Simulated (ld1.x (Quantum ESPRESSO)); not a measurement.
# A TM potential for molybdenum, from input to tests

Do these settings give a usable potential? It is generated, then checked for transferability, scattering, ghosts and hardness.

The numbers are computed with ld1.x (Quantum ESPRESSO) 7.5 (PBE, scalar-relativistic, spin-unpolarised reference atom).

### 1 The design

The settings as typed:

| Quantity | Value |
| --- | --- |
| element | molybdenum (Mo, Z = 42) |
| type | norm-conserving Troullier–Martins (Kleinman–Bylander form) |
| frozen core | [Ar] 3d10 4s2 |
| valence charge | 12 |
| reference configuration | 4p6 4d5 5s1 5p0 |
| partial waves | 5s (bound): rc 2.40 bohr; 4p (bound): rc 1.45 bohr; 4d (bound): rc 2.45 bohr |
| local potential | the d channel |
| core correction | a·sin(br)/r model core inside 1.25 bohr |

The nodes and maxima of the atom's own shells, from an earlier all-electron run, set the scale for the radii.

All-electron outer shells of the reference configuration (PBE, scalar-relativistic, ld1.x):

```json
{"shell": "3d", "level (eV)": "-220.98", "outermost node (bohr)": "–", "outermost maximum (bohr)": "0.32"}
{"shell": "4s", "level (eV)": "-64.35", "outermost node (bohr)": "0.51", "outermost maximum (bohr)": "0.99"}
{"shell": "4p", "level (eV)": "-38.49", "outermost node (bohr)": "0.52", "outermost maximum (bohr)": "1.08"}
{"shell": "5s", "level (eV)": "-4.09", "outermost node (bohr)": "1.34", "outermost maximum (bohr)": "2.93"}
{"shell": "4d", "level (eV)": "-3.75", "outermost node (bohr)": "0.53", "outermost maximum (bohr)": "1.38"}
{"shell": "5p", "level (eV)": "-1.04", "outermost node (bohr)": "1.54", "outermost maximum (bohr)": "4.11"}
```

### 2 Generation

Contents of Mo.in:

```
 &input
   title='Mo', zed=42., rel=1, dft='PBE', iswitch=3,
   config='[Kr] 4d5 5s1 5p0',
   nld=3, rlderiv=2.65, eminld=-5.0, emaxld=5.0, deld=0.02
 /
 &inputp
   pseudotype=2, tm=.true., lloc=2,
   nlcc=.true., rcore=1.25,
   file_pseudopw='Mo.UPF', file_wfcaegen='ae.wfc', file_wfcncgen='nc.wfc', file_beta='beta', file_chi='chi'
 /
3
5S  1  0   1.00   0.00  2.40  2.40  0.0
4P  2  1   6.00   0.00  1.45  1.45  0.0
4D  3  2   5.00   0.00  2.45  2.45  0.0
 &test
   configts(1)='4p6 4d5 5s1 5p0'
 /
```

The run is started by

```sh
$ ld1.x < Mo.in > Mo.out
```

Output in Mo.out (without the banner and most projector matrices):

```text
     Program LD1 v.7.5
     --------------------------- All-electron run ----------------------------

     Mo
     scalar relativistic calculation

     atomic number is 42.00
     dft =PBE   lsd =0 sic =0 latt =0  beta=0.20 tr2=1.0E-14
     Exchange-correlation= PBE
                           (   1   4   3   4   0   0   0)
     mesh =1229 r(mesh) = 100.71859 a.u. xmin = -7.00 dx = 0.01250
     1 Ry =  13.60569312 eV, c = 137.03599908

     n l     nl                  e(Ry)          e(Ha)          e(eV)
     1 0     1S 1( 2.00)     -1456.9408      -728.4704    -19822.6900
     2 0     2S 1( 2.00)      -205.7692      -102.8846     -2799.6323
     2 1     2P 1( 6.00)      -183.9502       -91.9751     -2502.7696
     3 0     3S 1( 2.00)       -35.0245       -17.5123      -476.5332
     3 1     3P 1( 6.00)       -27.8740       -13.9370      -379.2445
     4 0     4S 1( 2.00)        -4.7294        -2.3647       -64.3466
     4 1     4P 1( 6.00)        -2.8286        -1.4143       -38.4852
     3 2     3D 1(10.00)       -16.2417        -8.1208      -220.9794
     4 2     4D 1( 5.00)        -0.2758        -0.1379        -3.7528
     5 0     5S 1( 1.00)        -0.3003        -0.1502        -4.0863
     5 1     5P 1( 0.00)        -0.0767        -0.0383        -1.0434

     final scf error:  3.0E-18 reached in  30 iterations

     Etot =   -8097.243804 Ry,   -4048.621902 Ha, -110168.614337 eV

     Ekin =    8348.961097 Ry,    4174.480548 Ha,  113593.402581 eV
     Encl =  -19514.479581 Ry,   -9757.239791 Ha, -265508.020635 eV
     Eh   =    3315.195666 Ry,    1657.597833 Ha,   45105.534870 eV
     Exc  =    -246.920985 Ry,    -123.460493 Ha,   -3359.531153 eV

     normalization and overlap integrals

     s(1S/1S) =  1.000000  <r> =   0.0352  <r2> =    0.0017  r(max) =   0.0229
     s(2S/2S) =  1.000000  <r> =   0.1537  <r2> =    0.0279  r(max) =   0.1303
     s(2P/2P) =  1.000000  <r> =   0.1340  <r2> =    0.0219  r(max) =   0.1041
     s(3S/3S) =  1.000000  <r> =   0.4289  <r2> =    0.2107  r(max) =   0.3819
     s(3P/3P) =  1.000000  <r> =   0.4306  <r2> =    0.2158  r(max) =   0.3771
     s(4S/4S) =  1.000000  <r> =   1.1075  <r2> =    1.3914  r(max) =   0.9874
     s(4P/4P) =  1.000000  <r> =   1.2378  <r2> =    1.7597  r(max) =   1.0777
     s(3D/3D) =  1.000000  <r> =   0.4153  <r2> =    0.2074  r(max) =   0.3246
     s(4D/4D) =  1.000000  <r> =   1.9997  <r2> =    5.0758  r(max) =   1.3838
     s(5S/5S) =  1.000000  <r> =   3.5954  <r2> =   14.9208  r(max) =   2.9295
     s(5P/5P) =  1.000000  <r> =   5.3883  <r2> =   34.4647  r(max) =   4.1055

     ------------------------ End of All-electron run ------------------------

     --------------------- Generating NC pseudopotential ---------------------

      Generating local pot.: lloc=2, matching radius rcloc =   2.4500

      Computing core charge for nlcc:

       r > 1.25 : true rho core
       r < 1.25 : rho core = a sin(br)/r    a=   2.83  b=   2.05

      Integrated core pseudo-charge :   2.47

      Wfc   5S  rcut= 2.429  Using Troullier-Martins method

      Wfc   4P  rcut= 1.437  Using Troullier-Martins method

     ------------------- End of pseudopotential generation -------------------

     [... the all-electron block is printed once more ...]


     Computing logarithmic derivative in   2.63425
     Computing logarithmic derivative in   2.63425
     Computing the partial wave expansion
     R is outside the sphere for l=    0 j= 0.00
     R is outside the sphere for l=    1 j= 0.00
       no projector for channel:   2

     ---------------------- Testing the pseudopotential ----------------------

     Mo
     scalar relativistic calculation

     atomic number is 42.00   valence charge is 12.00
     dft =PBE   lsd =0 sic =0 latt =0  beta=0.20 tr2=1.0E-14
     mesh =1229 r(mesh) = 100.71859 xmin = -7.00 dx = 0.01250

     n l     nl             e AE (Ry)        e PS (Ry)    De AE-PS (Ry)
     2 1     4P   1( 6.00)       -2.82861       -2.82863        0.00002
     3 2     4D   1( 5.00)       -0.27582       -0.27582        0.00000
     1 0     5S   1( 1.00)       -0.30034       -0.30034       -0.00000
     3 1     5P   1( 0.00)       -0.07669       -0.07498       -0.00171

     eps = 6.2E-15  iter = 15

     Etot =   -8097.243804 Ry,   -4048.621902 Ha, -110168.614337 eV
     Etotps =   -95.902491 Ry,     -47.951246 Ha,   -1304.819868 eV

     Ekin =      39.435149 Ry,      19.717575 Ha,     536.542538 eV
     Encl =    -200.264725 Ry,    -100.132362 Ha,   -2724.740391 eV
     Ehrt =      77.567427 Ry,      38.783714 Ha,    1055.358609 eV
     Ecxc =     -16.097599 Ry,      -8.048799 Ha,    -219.018991 eV
     (Ecc =      -2.374098 Ry,      -1.187049 Ha,     -32.301247 eV)
     Epseu=       3.457256 Ry,       1.728628 Ha,      47.038367 eV

     ---------------------- End of pseudopotential test ----------------------
```

Wall time 1.6 s (1 thread of Neoverse-V1, shared host). This counts the later configuration tests of the new file too.

All-electron and pseudo partial waves u(r) = r·R(r), from the program's wave files:

| r (bohr) | 4p AE | 4p PS | 5s AE | 5s PS |
| --- | --- | --- | --- | --- |
| 0.123 | 0.2116 | 0.0261 | -0.0965 | 0.0134 |
| 0.245 | -0.4233 | 0.1021 | 0.1182 | 0.0270 |
| 0.368 | -0.4823 | 0.2244 | 0.1468 | 0.0410 |
| 0.490 | -0.1221 | 0.3822 | 0.0116 | 0.0556 |
| 0.613 | 0.3184 | 0.5635 | -0.1401 | 0.0713 |
| 0.735 | 0.6686 | 0.7427 | -0.2362 | 0.0880 |
| 0.858 | 0.8934 | 0.8936 | -0.2661 | 0.1064 |
| 0.980 | 1.0000 | 0.9870 | -0.2402 | 0.1266 |
| 1.103 | 1.0185 | 1.0122 | -0.1760 | 0.1494 |
| 1.225 | 0.9780 | 0.9769 | -0.0908 | 0.1751 |
| 1.348 | 0.9025 | 0.9024 | 0.0038 | 0.2046 |
| 1.470 | 0.8108 | 0.8108 | 0.0977 | 0.2380 |
| 1.593 | 0.7135 | 0.7135 | 0.1869 | 0.2759 |
| 1.715 | 0.6194 | 0.6194 | 0.2670 | 0.3174 |
| 1.838 | 0.5312 | 0.5312 | 0.3378 | 0.3621 |
| 1.960 | 0.4523 | 0.4523 | 0.3979 | 0.4073 |
| 2.083 | 0.3821 | 0.3821 | 0.4484 | 0.4509 |
| 2.205 | 0.3215 | 0.3215 | 0.4893 | 0.4897 |
| 2.328 | 0.2691 | 0.2691 | 0.5220 | 0.5220 |
| 2.450 | 0.2247 | 0.2247 | 0.5467 | 0.5467 |
| 2.573 | 0.1869 | 0.1869 | 0.5648 | 0.5648 |
| 2.695 | 0.1553 | 0.1553 | 0.5768 | 0.5768 |
| 2.818 | 0.1286 | 0.1286 | 0.5837 | 0.5837 |
| 2.940 | 0.1065 | 0.1065 | 0.5859 | 0.5859 |
| 3.063 | 0.0879 | 0.0879 | 0.5843 | 0.5843 |
| 3.185 | 0.0726 | 0.0726 | 0.5793 | 0.5793 |

[end of part 1 of 2]
